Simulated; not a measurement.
# wB97M-V/STO-3G run of C2H2O (oxirene)

What is the electronic atomisation energy of C2H2O (oxirene) at wB97M-V/STO-3G? 

The results are computed with an electronic-structure code.

53 further runs of the same task are left out: 2 that didn't finish, 51 set aside as unsound or not needed.

**1. Starting point**

The species is C2H2O (5 atoms), meant as a singlet with charge 0. As SMILES, `C1=CO1`. Geometry: relaxed at PBE0-D4/def2-TZVP.

Bond lengths: C1–C2 1.260 Å, C1–O3 1.481 Å, C2–O3 1.480 Å, C1–H4 1.071 Å, C2–H5 1.071 Å. Angles: C1–C2–O3 64.8°, C2–C1–O3 64.8°, C1–O3–C2 50.4°, C1–C2–H5 162.0°, O3–C2–H5 133.2°, C2–C1–H4 162.0°, O3–C1–H4 133.2°.

**2. A single-point energy at wB97M-V/STO-3G**

Input file run.yaml:

```yaml
crystal:
  periodic: [false, false, false]
  atoms:
    - {symbol: C, position_ang: [-0.550820, -0.179980, -0.281690]}
    - {symbol: C, position_ang: [0.460490, 0.413850, 0.178260]}
    - {symbol: O, position_ang: [0.401180, -1.038480, 0.459010]}
    - {symbol: H, position_ang: [-1.479160, -0.375050, -0.779730]}
    - {symbol: H, position_ang: [1.168330, 1.179640, 0.424140]}
basis:
  gaussian:
    orbitals: STO-3G
hamiltonian:
  xc: {name: wB97M-V}
accuracy: high
```

Launch:

```sh
$ dft run run.yaml --threads 1 --pin off --max-ram 3480MiB --events-out events.jsonl --progress --plain --runs-dir runs
```

The log of the run:

```text
Warning: RAYON_NUM_THREADS=1 ignored (pool sized by the plan → 1); use --threads N
Functional definition: wB97M-V
  name "wB97M-V"
  parameter omega = 0.3/bohr
  parameter cx = 0.15
  parameter cx01 = 1.007
  parameter cx10 = 0.259
  parameter css00 = 0.443
  parameter css04 = -1.437
  parameter css10 = -4.535
  parameter css20 = -3.390
  parameter css43 = 4.278
  parameter cos00 = 1.000
  parameter cos10 = 1.358
  parameter cos20 = 2.924
  parameter cos21 = -8.812
  parameter cos60 = -1.390
  parameter cos61 = 9.142
  parameter b = 6.0
  parameter c = 0.01
  gx(w, u) = 1 - cx + cx01*u + cx10*w
  gss(w, u) = css00 + css04*u^4 + css10*w + css20*w^2 + css43*w^4*u^3
  gos(w, u) = cos00 + cos10*w + (cos20 + cos21*u)*w^2 + (cos60 + cos61*u)*w^6
  exchange = spin_sum(e_x_unif_sr(omega)*gx(b97_w, b97_u_x)) + cx*exact_x_sr(omega) + exact_x_lr(omega)
  correlation = spin_sum(e_c_pw_mod_same_spin*gss(b97_w, b97_u_same))
      + integral(e_c_pw_mod_opposite_spin*gos(b97_w_opposite, b97_u_opposite)) + vv10(b, c)
304 factors; integrals over basis functions are off by at most 3.9e-8 eV
135 factors; integrals over basis functions are off by at most 7.3e-10 eV
mean field evaluation 1: about -4092.0122 eV, gradient 2.5e1 eV
mean field evaluation 2: about -4093.1045 eV, gradient 2.0e1 eV
mean field evaluation 4: about -4094.3254 eV, gradient 8.6e-2 eV
mean field evaluation 8: about -4094.2692 eV, gradient 4.9e-3 eV
mean field evaluation 16: about -4094.2692 eV, gradient 1.8e-7 eV
mean field -4094.26923472 eV, -150.4616191805 hartree, gradient 6.5e-8 eV, S^2 0.000000; 0 other end points of the search recorded, 0 dependent functions left out
reference -4094.26923662 eV, -150.4616192503 hartree; 11, 11 occupied and 6, 6 virtual orbitals, 304 factors
Total energy: -4094.26923662 eV, -150.4616192503 hartree
```

Wall time 15 s (1 thread of Arm Neoverse V1, shared host); peak memory 0.24 GiB.

**3. The C atom, same level**

Input file molecule.yaml:

```yaml
crystal:
  periodic: [false, false, false]
  atoms:
    - {symbol: C, position_ang: [0.000000, 0.000000, 0.000000]}
basis:
  gaussian:
    orbitals: STO-3G
accuracy: high
hamiltonian:
  xc: {name: wB97M-V}
magnetization:
  spin_polarized: true
  initial_magnetization: 2
```

Launch:

```sh
$ dft run molecule.yaml --threads 1 --pin off --max-ram 3480MiB --events-out events.jsonl --progress --plain --runs-dir runs
```

The log of the run, cut to the lines that bear on the results:

```text
Warning: RAYON_NUM_THREADS=1 ignored (pool sized by the plan → 1); use --threads N
[... 2 set-up lines as earlier in the session ...]
[...]
  gx(w, u) = 1 - cx + cx01*u + cx10*w
  gss(w, u) = css00 + css04*u^4 + css10*w + css20*w^2 + css43*w^4*u^3
  gos(w, u) = cos00 + cos10*w + (cos20 + cos21*u)*w^2 + (cos60 + cos61*u)*w^6
[...]
      + integral(e_c_pw_mod_opposite_spin*gos(b97_w_opposite, b97_u_opposite)) + vv10(b, c)
15 factors; integrals over basis functions are off by at most 9.8e-10 eV
15 factors; integrals over basis functions are off by at most 5.5e-10 eV
[...]
mean field -1016.30781270 eV, -37.3486232384 hartree, gradient 0.0e0 eV, S^2 2.000000; 0 other end points of the search recorded, 0 dependent functions left out
reference -1016.30781374 eV, -37.3486232768 hartree; 4, 2 occupied and 1, 3 virtual orbitals, 15 factors
Total energy: -1016.30781374 eV, -37.3486232768 hartree
```

It took 1.1 s on 1 thread of Arm Neoverse V1, shared host; peak memory 0.15 GiB.

**4. The H atom, same level**

Input file run.yaml:

```yaml
crystal:
  periodic: [false, false, false]
  atoms:
    - {symbol: H, position_ang: [0.000000, 0.000000, 0.000000]}
basis:
  gaussian:
    orbitals: STO-3G
total_charge: 0
magnetization:
  spin_polarized: true
  initial_magnetization: 1
hamiltonian:
  xc: {name: wB97M-V}
accuracy: high
```

Launch:

```sh
$ dft run run.yaml --threads 1 --pin off --max-ram 3480MiB --events-out events.jsonl --progress --plain --runs-dir runs
```

The log of the run, cut to the lines that bear on the results:

```text
Warning: RAYON_NUM_THREADS=1 ignored (pool sized by the plan → 1); use --threads N
[... 2 set-up lines as earlier in the session ...]
[...]
  gx(w, u) = 1 - cx + cx01*u + cx10*w
  gss(w, u) = css00 + css04*u^4 + css10*w + css20*w^2 + css43*w^4*u^3
  gos(w, u) = cos00 + cos10*w + (cos20 + cos21*u)*w^2 + (cos60 + cos61*u)*w^6
[...]
      + integral(e_c_pw_mod_opposite_spin*gos(b97_w_opposite, b97_u_opposite)) + vv10(b, c)
1 factors; integrals over basis functions are off by at most 4.6e-10 eV
1 factors; integrals over basis functions are off by at most 2.9e-10 eV
[...]
mean field -12.42314868 eV, -0.4565422933 hartree, gradient 0.0e0 eV, S^2 0.750000; 0 other end points of the search recorded, 0 dependent functions left out
reference -12.42314998 eV, -0.4565423410 hartree; 1, 0 occupied and 0, 1 virtual orbitals, 1 factors
Total energy: -12.42314998 eV, -0.4565423410 hartree
```

Run time: 0.3 s. Hardware: 1 thread of Arm Neoverse V1, shared host.

**5. The O atom, same level**

Input file job.yaml:

```yaml
crystal:
  periodic: [false, false, false]
  atoms:
    - {symbol: O, position_ang: [0.000000, 0.000000, 0.000000]}
basis:
  gaussian:
    orbitals: STO-3G
magnetization:
  spin_polarized: true
  initial_magnetization: 2
hamiltonian:
  xc: {name: wB97M-V}
accuracy: high
```

Run the same way, it converges to -74.04146 Eh (log not shown).

**6. Summary of results**

Level: wB97M-V/STO-3G.

```
                     quantity          value
       molecule: total energy  -150.46162 Eh
         C atom: total energy   -37.34862 Eh
                 C atom: ⟨S²⟩          2.000
         H atom: total energy    -0.45654 Eh
                 H atom: ⟨S²⟩          0.750
         O atom: total energy   -74.04146 Eh
                 O atom: ⟨S²⟩          2.000
electronic atomisation energy      22.036 eV
```

**Reading.** Taking the molecule apart into free atoms costs 22.04 eV (2126 kJ/mol), before zero-point energy and without spin-orbit coupling. In a minimal basis such a difference can be off by several eV, whatever the method.
